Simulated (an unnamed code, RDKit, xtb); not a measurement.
# C4H6F2O: which of the isomers drawn lies lowest?

Which of a sample of isomers of C4H6F2O is the most stable in the gas at 298.15 K, and what are its properties? The sample is small against all isomers, and the most stable one of this formula need not be in it.

Plan: many cheap relaxations first (GFN2-xTB), then density-functional screening, relaxation at PBE-D3(BJ)/def2-SVP, vibrations (at GFN2-xTB) and a final energy. The numbers are computed, not measured.

## Step 1: Candidates

Isomers were taken from a list of plausible structures; this is a sample, not all of them. That gives 14 candidates.

| label | SMILES | spin |
| --- | --- | --- |
| c032 | FC(F)C1COC1 | singlet |
| c045 | C=CO[C@H](F)CF | singlet |
| c274 | F[C@@H]1CC[C@H](F)O1 | singlet |
| c298 | CC[C@H](F)C(=O)F | singlet |
| c354 | C=CC(F)(F)OC | singlet |
| c378 | C[C@H](O)C=C(F)F | singlet |
| c543 | CO/C(F)=C(\C)F | singlet |
| c596 | C[C@](F)(C=O)CF | singlet |
| c597 | C=C(F)[C@H](F)OC | singlet |
| c702 | C[C@@H](F)[C@H]1O[C@H]1F | singlet |
| c775 | C=C(CF)OCF | singlet |
| c853 | CO/C=C/C(F)F | singlet |
| c873 | C[C@@H]1COC1(F)F | singlet |
| c991 | C[C@]1(C(F)F)CO1 | singlet |

Candidates are built by distance geometry, with a force field where one applies, in up to four conformers (letters a to d).

## Step 2: Search with GFN2-xTB

All 40 starts are relaxed the same way. One of them, c378c (taken from a list of plausible isomers, embedded by distance geometry and MMFF94), in full:

The input, start.xyz:

```xyz
13
c378c
C     -1.393103     0.604538    -2.172244
C     -0.420765    -0.097934    -1.215718
C     -1.054183    -0.558690     0.021633
C     -0.763446    -0.038163     1.223161
F     -1.401471    -0.485406     2.313219
F      0.162114     0.927754     1.362738
O      0.038390    -1.266194    -1.864296
H     -1.807342     1.551469    -1.689032
H     -2.307969    -0.008685    -2.419377
H     -0.933317     0.879205    -3.094471
H      0.435103     0.527456    -1.036968
H     -0.687822    -1.766308    -2.222022
H     -1.833810    -1.296759    -0.018865
```

Started as:

```bash
$ xtb start.xyz --gfn 2 --opt
```

What it wrote, cut to the lines that bear on the results:

```text
* xtb version 6.7.1
[...]
          :  # basis functions                  34          :
[...]
          :  # electrons                        42          :
[...]
          :  Hamiltonian                  GFN2-xTB          :
[...]
          :  net charge                          0          :
          :  unpaired electrons                  0          :
[...]
   *** convergence criteria satisfied after 11 iterations ***
[...]
   *** GEOMETRY OPTIMIZATION CONVERGED AFTER 8 ITERATIONS ***
[...]
   *** convergence criteria satisfied after 3 iterations ***
[...]
         ::                     SUMMARY                     ::
         :::::::::::::::::::::::::::::::::::::::::::::::::::::
         :: total energy             -25.125080773040 Eh    ::
         :: gradient norm              0.000591915440 Eh/a0 ::
         :: HOMO-LUMO gap              5.192993283041 eV    ::
         ::.................................................::
         :: SCC energy               -25.341073306674 Eh    ::
         :: -> isotropic ES            0.045854947702 Eh    ::
         :: -> anisotropic ES          0.002767179433 Eh    ::
         :: -> anisotropic XC         -0.005778404063 Eh    ::
         :: -> dispersion             -0.006840750001 Eh    ::
         :: repulsion energy           0.215992533634 Eh    ::
         :: add. restraining           0.000000000000 Eh    ::
         :: total charge              -0.000000000000 e     ::
         :::::::::::::::::::::::::::::::::::::::::::::::::::::
[...]
        21        2.0000           -0.4312310             -11.7344 (HOMO)
        22                         -0.2403921              -6.5414 (LUMO)
[...]
     #   Z          covCN         q      C6AA      α(0)
     1   6 C        3.754    -0.125    22.947     6.831
     2   6 C        3.729     0.124    18.654     6.166
     3   6 C        2.892    -0.100    30.510     9.056
     4   6 C        2.553     0.316    21.686     7.612
     5   9 F        0.788    -0.190    11.131     3.941
     6   9 F        0.788    -0.187    11.101     3.936
     7   8 O        1.656    -0.434    21.515     6.262
     8   1 H        0.925     0.049     2.334     2.389
     9   1 H        0.925     0.045     2.384     2.414
    10   1 H        0.925     0.061     2.184     2.311
    11   1 H        0.924     0.065     2.145     2.291
    12   1 H        0.805     0.294     0.740     1.351
    13   1 H        0.926     0.081     1.965     2.192
[...]
     #   Z sym  total        # sym  WBO       # sym  WBO       # sym  WBO
 ---------------------------------------------------------------------------
     1   6 C    3.993 --     2 C    0.986     8 H    0.985     9 H    0.985
                            10 H    0.982
     2   6 C    3.957 --     7 O    0.994     3 C    0.990     1 C    0.986
                            11 H    0.959
     3   6 C    3.976 --     4 C    1.804     2 C    0.990    13 H    0.957
     4   6 C    3.818 --     3 C    1.804     6 F    0.981     5 F    0.977
     5   9 F    1.136 --     4 C    0.977
     6   9 F    1.141 --     4 C    0.981
     7   8 O    1.977 --     2 C    0.994    12 H    0.896
     8   1 H    0.998 --     1 C    0.985
     9   1 H    0.998 --     1 C    0.985
    10   1 H    0.996 --     1 C    0.982
    11   1 H    0.996 --     2 C    0.959
[...]
molecular dipole:
                 x           y           z       tot (Debye)
 q only:       -0.712      -0.156      -0.915
   full:       -0.952      -0.210      -0.910       3.391
molecular quadrupole (traceless):
[...]
          | TOTAL ENERGY              -25.125080773040 Eh   |
          | GRADIENT NORM               0.000591915440 Eh/α |
          | HOMO-LUMO GAP               5.192993283041 eV   |
           -------------------------------------------------
[...]
```

## Step 3: Distinct minima at GFN2-xTB

40 of the 40 relaxations converged; 2 ended on a minimum already found. 38 distinct structures remain, the lowest 22 here:

| label | start | SMILES after | spin | energy (kcal/mol) |
| --- | --- | --- | --- | --- |
| c274a | drawn | F[C@@H]1CC[C@H](F)O1 | singlet | 0.0 |
| c873b | drawn | C[C@@H]1COC1(F)F | singlet | 14.3 |
| c298d | drawn | CC[C@H](F)C(=O)F | singlet | 15.9 |
| c298c | drawn | CC[C@H](F)C(=O)F | singlet | 16.7 |
| c298a | drawn | CC[C@H](F)C(=O)F | singlet | 16.9 |
| c298b | drawn | CC[C@H](F)C(=O)F | singlet | 16.9 |
| c991a | drawn | C[C@]1(C(F)F)CO1 | singlet | 26.0 |
| c702a | drawn | C[C@@H](F)[C@H]1O[C@H]1F | singlet | 26.4 |
| c991b | drawn | C[C@]1(C(F)F)CO1 | singlet | 27.0 |
| c354b | drawn | C=CC(F)(F)OC | singlet | 27.3 |
| c354a | drawn | C=CC(F)(F)OC | singlet | 27.3 |
| c032a | drawn | FC(F)C1COC1 | singlet | 28.5 |
| c991c | drawn | C[C@]1(C(F)F)CO1 | singlet | 29.0 |
| c032b | drawn | FC(F)C1COC1 | singlet | 29.4 |
| c596b | drawn | C[C@](F)(C=O)CF | singlet | 29.7 |
| c853a | drawn | CO/C=C/C(F)F | singlet | 30.0 |
| c596a | drawn | C[C@](F)(C=O)CF | singlet | 30.2 |
| c596d | drawn | C[C@](F)(C=O)CF | singlet | 30.2 |
| c543a | drawn | CO/C(F)=C(\C)F | singlet | 30.3 |
| c702b | drawn | C[C@@H](F)[C@H]1O[C@H]1F | singlet | 31.1 |
| c378c | drawn | C[C@H](O)C=C(F)F | singlet | 31.1 |
| c596c | drawn | C[C@](F)(C=O)CF | singlet | 31.3 |

## Step 4: Single points on the low minima

A choice of the minima (the low ones first, few conformers of a pattern, up to a cap) and the lowest that fell apart get a single point at r2SCAN-D4/def2-SVP on the tight-binding geometry, and one at HF/STO-3G for comparison. The lowest singlets are also tried as triplets at the same geometry (label ending in t). Within 30 kcal/mol but not screened, among others: c298a, c298b, c991c. The first, c274a:

The input, input.yaml:

```yaml
crystal:
  periodic: [false, false, false]
  atoms:
    - {symbol: C, position_ang: [-0.392597, 0.772273, -1.000542]}
    - {symbol: C, position_ang: [-0.081263, 1.866940, 0.035122]}
    - {symbol: C, position_ang: [-0.996181, 1.522801, 1.216422]}
    - {symbol: C, position_ang: [-1.451348, 0.099284, 0.885266]}
    - {symbol: F, position_ang: [0.728204, 0.002365, -1.207146]}
    - {symbol: F, position_ang: [-0.588149, -0.806268, 1.461369]}
    - {symbol: O, position_ang: [-1.420032, -0.012172, -0.494361]}
    - {symbol: H, position_ang: [-0.688014, 1.133289, -1.992802]}
    - {symbol: H, position_ang: [-0.277618, 2.857177, -0.366542]}
    - {symbol: H, position_ang: [0.970328, 1.794405, 0.307314]}
    - {symbol: H, position_ang: [-1.862596, 2.180177, 1.255549]}
    - {symbol: H, position_ang: [-0.480992, 1.545138, 2.172858]}
    - {symbol: H, position_ang: [-2.451796, -0.173622, 1.236766]}
basis:
  gaussian:
    orbitals: def2-SVP
hamiltonian:
  xc: r2scan
  dispersion: d4
scf:
  lower_state_search: off
```

Started as:

```bash
$ dft run input.yaml --threads 2 --pin off --max-ram 4350MiB --events-out events.jsonl --progress --plain --runs-dir runs
```

What it wrote, cut to the lines that bear on the results:

```text
Warning: RAYON_NUM_THREADS=2 ignored (pool sized by the plan → 2); use --threads N
Functional definition: r2SCAN
  name "r2SCAN"
[...]
1419 factors; their error is unknown
[...]
mean field -11711.94609122 eV, -430.4060802103 hartree, gradient 4.1e-6 eV, S^2 0.000000; 0 other end points of the search recorded, 0 dependent functions left out
reference -11711.94609970 eV, -430.4060805219 hartree; 28, 28 occupied and 100, 100 virtual orbitals, 1419 factors
Total energy: -11712.01327177 eV, -430.4085490499 hartree
Checks for a lower state left out: stability, starts, cluster_reference, orbital_swaps, neighbouring_geometries, increment
```

Run time: 2.3 s. Hardware: 2 threads of Intel Xeon at 2.70GHz, shared host.

Relative energies in kcal/mol, each column from its lowest structure that stays in one piece:

| label | SMILES | spin | GFN2-xTB | HF/STO-3G | r2SCAN-D4/def2-SVP |
| --- | --- | --- | --- | --- | --- |
| c298d | CC[C@H](F)C(=O)F | singlet | 15.9 | 29.4 | 0.0 |
| c298c | CC[C@H](F)C(=O)F | singlet | 16.7 | 28.5 | 1.5 |
| c274a | F[C@@H]1CC[C@H](F)O1 | singlet | 0.0 | 0.0 | 3.4 |
| c873b | C[C@@H]1COC1(F)F | singlet | 14.3 | 13.8 | 13.5 |
| c596b | C[C@](F)(C=O)CF | singlet | 29.7 | 44.3 | 20.3 |
| c354b | C=CC(F)(F)OC | singlet | 27.3 | 47.6 | 20.9 |
| c354a | C=CC(F)(F)OC | singlet | 27.3 | 47.2 | 21.2 |
| c853a | CO/C=C/C(F)F | singlet | 30.0 | 53.4 | 30.2 |
| c991a | C[C@]1(C(F)F)CO1 | singlet | 26.0 | 42.8 | 30.7 |
| c991b | C[C@]1(C(F)F)CO1 | singlet | 27.0 | 43.1 | 30.8 |
| c702a | C[C@@H](F)[C@H]1O[C@H]1F | singlet | 26.4 | 46.0 | 33.9 |
| c032b | FC(F)C1COC1 | singlet | 29.4 | 31.4 | 34.9 |
| c032a | FC(F)C1COC1 | singlet | 28.5 | 31.4 | 35.0 |
| c298dt | CC[C@H](F)C(=O)F | triplet | – | – | 122.4 |
| c274at | F[C@@H]1CC[C@H](F)O1 | triplet | – | – | 206.9 |

Measured from c298d, GFN2-xTB misplaces c702a by 23 kcal/mol against r2SCAN-D4/def2-SVP, so minima dropped on its energies alone could hide the lowest isomer.

## Step 5: Third filter: density-functional geometries

3 candidates are relaxed at PBE-D3(BJ)/def2-SVP (chosen among the lowest in one piece, one conformer a pattern). The first, c298d:

The input, input.yaml:

```yaml
crystal:
  periodic: [false, false, false]
  atoms:
    - {symbol: C, position_ang: [-1.107310, -1.215709, 0.879667]}
    - {symbol: C, position_ang: [-0.635092, 0.213501, 1.122462]}
    - {symbol: C, position_ang: [-0.646029, 1.041786, -0.169378]}
    - {symbol: C, position_ang: [0.201474, 0.405344, -1.241546]}
    - {symbol: F, position_ang: [-1.928438, 1.173626, -0.638135]}
    - {symbol: F, position_ang: [1.508535, 0.426708, -0.836313]}
    - {symbol: O, position_ang: [-0.084627, -0.061466, -2.279543]}
    - {symbol: H, position_ang: [-2.086051, -1.213451, 0.406150]}
    - {symbol: H, position_ang: [-0.413353, -1.751732, 0.235787]}
    - {symbol: H, position_ang: [-1.180848, -1.747407, 1.824509]}
    - {symbol: H, position_ang: [-1.296879, 0.707341, 1.836254]}
    - {symbol: H, position_ang: [0.378851, 0.221972, 1.524795]}
    - {symbol: H, position_ang: [-0.269302, 2.058318, 0.017177]}
basis:
  gaussian:
    orbitals: def2-SVP
hamiltonian:
  xc: {name: PBE}
  dispersion: d3bj
relax:
  f_tol: 0.006
scf:
  lower_state_search: "off"
```

Started as:

```bash
$ dft run input.yaml --threads 2 --pin off --max-ram 4350MiB --events-out events.jsonl --progress --plain --runs-dir runs
```

What it wrote, cut to the lines that bear on the results:

```text
Warning: RAYON_NUM_THREADS=2 ignored (pool sized by the plan → 2); use --threads N
[...]
Functional definition: PBE
  name "PBE"
[...]
1419 factors; their error is unknown
[...]
mean field -11705.17286465 eV, -430.1571687247 hartree, gradient 1.8e-6 eV, S^2 0.000000; 0 other end points of the search recorded, 0 dependent functions left out
[...]
reference -11705.17289325 eV, -430.1571697757 hartree; 28, 28 occupied and 100, 100 virtual orbitals, 1419 factors
relax step   1: F+E_penalty+E_count = -11705.43973865 eV  Δ(F+E_penalty+E_count) = +0.000e0 eV  max|allowed force component| = 1.429e0 eV/Å  Δτ_max = 0.0000 Å  (20 SCF iters, accepted)
[...]
relax step   3: F+E_penalty+E_count = -11705.50834678 eV  Δ(F+E_penalty+E_count) = -2.111e-3 eV  max|allowed force component| = 4.782e-1 eV/Å  Δτ_max = 0.0514 Å  (21 SCF iters, accepted)
[...]
Atom 4 at    -1.938010     1.116496    -0.681026 Å, force    -0.001319     0.000024     0.000830 eV/Å
Atom 5 at     1.538131     0.452778    -0.819574 Å, force     0.001173     0.000356    -0.000288 eV/Å
Atom 6 at    -0.056988     0.010989    -2.327431 Å, force     0.001078     0.001886     0.001580 eV/Å
Atom 7 at    -2.141633    -1.226606     0.454189 Å, force     0.000473    -0.000496    -0.000158 eV/Å
Atom 8 at    -0.461896    -1.807084     0.237474 Å, force    -0.000413     0.000392     0.000057 eV/Å
Atom 9 at    -1.185217    -1.765271     1.872230 Å, force     0.000080     0.000317     0.000022 eV/Å
Atom 10 at    -1.262162     0.738598     1.845836 Å, force     0.000052    -0.000292     0.000052 eV/Å
Atom 11 at     0.406254     0.218031     1.500135 Å, force    -0.000487     0.000753    -0.000046 eV/Å
Atom 12 at    -0.283939     2.065753     0.028070 Å, force    -0.000057     0.000477     0.000949 eV/Å
Dipole moment:     0.050097     0.109131     0.576933 e Å
Checks for a lower state left out: stability, starts, cluster_reference, orbital_swaps, neighbouring_geometries, increment
```

Wall time 21 s (2 threads of Intel Xeon at 2.70GHz, shared host).

Energy change by step (eV): 0.0000, -0.0665, -0.0686, -0.0752, -0.0758, -0.0764, -0.0765, -0.0766, -0.0766, -0.0766.

After the run. Bond lengths: C1–C2 1.528 Å, C2–C3 1.533 Å, C3–C4 1.521 Å, C3–F5 1.381 Å, C4–F6 1.369 Å, C4–O7 1.191 Å, C1–H8 1.107 Å, C1–H9 1.110 Å, C1–H10 1.107 Å, C2–H11 1.110 Å, C2–H12 1.110 Å, C3–H13 1.115 Å. Some angles: C1–C2–C3 113.1°, C2–C3–C4 112.1°, C2–C3–F5 110.5°, C4–C3–F5 108.3°, C3–C4–F6 109.1°, C3–C4–O7 129.0°, F6–C4–O7 121.9°, C1–C2–H11 110.6°, C1–C2–H12 111.4°, C3–C2–H11 106.9°.

## Step 6: After refinement

| label | spin | r2SCAN-D4/def2-SVP (kcal/mol) | PBE-D3(BJ)/def2-SVP, relaxed (kcal/mol) | time |
| --- | --- | --- | --- | --- |
| c298d | singlet | 0.0 | 0.0 | 21 s |
| c274a | singlet | 3.4 | 4.0 | 29 s |
| c873b | singlet | 13.5 | 13.1 | 21 s |

c298d: Bond lengths: C1–C2 1.528 Å, C2–C3 1.533 Å, C3–C4 1.521 Å, C3–F5 1.381 Å, C4–F6 1.369 Å, C4–O7 1.191 Å, C1–H8 1.107 Å, C1–H9 1.110 Å, C1–H10 1.107 Å, C2–H11 1.110 Å, C2–H12 1.110 Å, C3–H13 1.115 Å. Some angles: C1–C2–C3 113.1°, C2–C3–C4 112.1°, C2–C3–F5 110.5°, C4–C3–F5 108.3°, C3–C4–F6 109.1°, C3–C4–O7 129.0°, F6–C4–O7 121.9°, C1–C2–H11 110.6°, C1–C2–H12 111.4°, C3–C2–H11 106.9°.

c274a: Bond lengths: C1–C2 1.539 Å, C2–C3 1.533 Å, C3–C4 1.526 Å, C1–F5 1.380 Å, C4–F6 1.390 Å, C1–O7 1.413 Å, C4–O7 1.400 Å, C1–H8 1.112 Å, C2–H9 1.106 Å, C2–H10 1.107 Å, C3–H11 1.109 Å, C3–H12 1.106 Å, C4–H13 1.110 Å. Some angles: C1–C2–C3 103.4°, C2–C1–F5 110.5°, C2–C1–O7 106.7°, F5–C1–O7 110.1°, C2–C3–C4 101.1°, C3–C4–F6 109.6°, C3–C4–O7 105.1°, F6–C4–O7 110.6°, C1–O7–C4 110.3°, C1–C2–H9 112.7°.

c873b: Bond lengths: C1–C2 1.518 Å, C2–C3 1.545 Å, C2–C4 1.540 Å, C4–F5 1.358 Å, C4–F6 1.364 Å, C3–O7 1.459 Å, C4–O7 1.391 Å, C1–H8 1.108 Å, C1–H9 1.108 Å, C1–H10 1.108 Å, C2–H11 1.108 Å, C3–H12 1.111 Å, C3–H13 1.109 Å. Some angles: C1–C2–C3 119.1°, C1–C2–C4 117.9°, C3–C2–C4 83.0°, C2–C3–O7 91.2°, C2–C4–F5 116.9°, C2–C4–F6 115.8°, C2–C4–O7 94.1°, F5–C4–F6 106.0°, F5–C4–O7 112.1°, F6–C4–O7 111.9°.

## Step 7: Vibrations and thermal terms

The lowest few in one piece go on as finalists. In this search the thermal terms come from GFN2-xTB at its own nearest minimum. The first, c298d:

The input, start.xyz:

```xyz
13
c298d
C     -1.130644    -1.226683     0.906346
C     -0.630867     0.203661     1.106166
C     -0.653635     1.034953    -0.181450
C      0.241538     0.443216    -1.259077
F     -1.938010     1.116496    -0.681026
F      1.538131     0.452778    -0.819574
O     -0.056988     0.010989    -2.327431
H     -2.141633    -1.226606     0.454189
H     -0.461896    -1.807084     0.237474
H     -1.185217    -1.765271     1.872230
H     -1.262162     0.738598     1.845836
H      0.406254     0.218031     1.500135
H     -0.283939     2.065753     0.028070
```

Started as:

```bash
$ xtb start.xyz --gfn 2 --ohess tight
```

What it wrote, cut to the lines that bear on the results:

```text
* xtb version 6.7.1
[...]
          :  # basis functions                  34          :
[...]
          :  # electrons                        42          :
[...]
          :  Hamiltonian                  GFN2-xTB          :
[...]
          :  net charge                          0          :
          :  unpaired electrons                  0          :
[...]
   *** convergence criteria satisfied after 10 iterations ***
[...]
   *** GEOMETRY OPTIMIZATION CONVERGED AFTER 10 ITERATIONS ***
[...]
   *** convergence criteria satisfied after 3 iterations ***
[...]
         ::                     SUMMARY                     ::
         :::::::::::::::::::::::::::::::::::::::::::::::::::::
         :: total energy             -25.149318130289 Eh    ::
         :: gradient norm              0.000190254368 Eh/a0 ::
         :: HOMO-LUMO gap              4.518128286635 eV    ::
         ::.................................................::
         :: SCC energy               -25.357502617799 Eh    ::
         :: -> isotropic ES            0.046809310275 Eh    ::
         :: -> anisotropic ES          0.002507918349 Eh    ::
         :: -> anisotropic XC         -0.004578804012 Eh    ::
         :: -> dispersion             -0.007141953231 Eh    ::
         :: repulsion energy           0.208184487510 Eh    ::
         :: add. restraining           0.000000000000 Eh    ::
         :: total charge              -0.000000000000 e     ::
         :::::::::::::::::::::::::::::::::::::::::::::::::::::
[...]
        21        2.0000           -0.4590981             -12.4927 (HOMO)
        22                         -0.2930600              -7.9746 (LUMO)
[...]
molecular dipole:
                 x           y           z       tot (Debye)
 q only:       -0.001       0.087       1.176
   full:        0.123       0.229       1.290       3.345
molecular quadrupole (traceless):
[...]
          | TOTAL ENERGY              -25.149318130289 Eh   |
          | TOTAL ENTHALPY            -25.044928446583 Eh   |
          | TOTAL FREE ENERGY         -25.086030024777 Eh   |
          | GRADIENT NORM               0.000190253109 Eh/α |
[...]
```

Hardware: 2 threads of Intel Xeon at 2.70GHz, shared host.

## Step 8: Zero-point energy and free-energy terms

As xtb prints them, at 298.15 K, with its own treatment of low modes:

| label | SMILES | spin | lowest mode (cm⁻¹) | zero-point (kcal/mol) | G − E (kcal/mol) |
| --- | --- | --- | --- | --- | --- |
| c298d | CC[C@H](F)C(=O)F | singlet | 54 | 60.1 | 39.7 |
| c274a | F[C@@H]1CC[C@H](F)O1 | singlet | 43 | 61.7 | 42.4 |
| c873b | C[C@@H]1COC1(F)F | singlet | 86 | 60.7 | 41.4 |

## Step 9: The final energy

Single points at CCSD(T)/def2-SVP + MP2/def2-TZVPP - MP2/def2-SVP on the refined geometries decide the order.

c298d, CCSD(T)/def2-SVP:

The input, input.yaml:

```yaml
crystal:
  periodic: [false, false, false]
  atoms:
    - {symbol: C, position_ang: [-1.130644, -1.226683, 0.906346]}
    - {symbol: C, position_ang: [-0.630867, 0.203661, 1.106166]}
    - {symbol: C, position_ang: [-0.653635, 1.034953, -0.181450]}
    - {symbol: C, position_ang: [0.241538, 0.443216, -1.259077]}
    - {symbol: F, position_ang: [-1.938010, 1.116496, -0.681026]}
    - {symbol: F, position_ang: [1.538131, 0.452778, -0.819574]}
    - {symbol: O, position_ang: [-0.056988, 0.010989, -2.327431]}
    - {symbol: H, position_ang: [-2.141633, -1.226606, 0.454189]}
    - {symbol: H, position_ang: [-0.461896, -1.807084, 0.237474]}
    - {symbol: H, position_ang: [-1.185217, -1.765271, 1.872230]}
    - {symbol: H, position_ang: [-1.262162, 0.738598, 1.845836]}
    - {symbol: H, position_ang: [0.406254, 0.218031, 1.500135]}
    - {symbol: H, position_ang: [-0.283939, 2.065753, 0.028070]}
basis:
  gaussian:
    orbitals: def2-SVP
correlation:
  method: ccsd_t
  frozen_orbitals: {F: 1, H: 0, C: 1, O: 1}
```

Started as:

```bash
$ dft run input.yaml --threads 2 --pin off --max-ram 4350MiB --events-out events.jsonl --progress --plain --runs-dir runs
```

What it wrote, cut to the lines that bear on the results:

```text
Warning: RAYON_NUM_THREADS=2 ignored (pool sized by the plan → 2); use --threads N
Functional definition: HF
  name "HF"
[...]
1283 factors; integrals over basis functions are off by at most 1.2e-3 eV
[...]
mean field -11656.69668973 eV, -428.3757021548 hartree, gradient 2.3e-6 eV, S^2 0.000000; 0 other end points of the search recorded, 0 dependent functions left out
7 core orbitals not correlated: weight in the atoms' cores, before any rotation towards them, 1.000 or more for the frozen orbitals, at most 0.000 for the correlated occupied ones
reference -11656.69668973 eV, -428.3757021548 hartree; 21, 21 occupied and 100, 100 virtual orbitals, 1283 factors
second order -29.91325579 eV of doubles, -0.00000000 eV of singles
cycle   1  -30.20056585 eV  change   -2.9e-1 eV  update   1.3e-1
[...]
cycle   9  -31.14133615 eV  change   -1.7e-5 eV  update   2.5e-5
perturbative correction -0.86958915 eV, -0.0319568117 hartree
Total energy: -11688.70761503 eV, -429.5520819617 hartree
```

It took 33 s on 2 threads of Intel Xeon at 2.70GHz, shared host; peak memory 0.98 GiB.

(Part 1 of 2 ends here.)
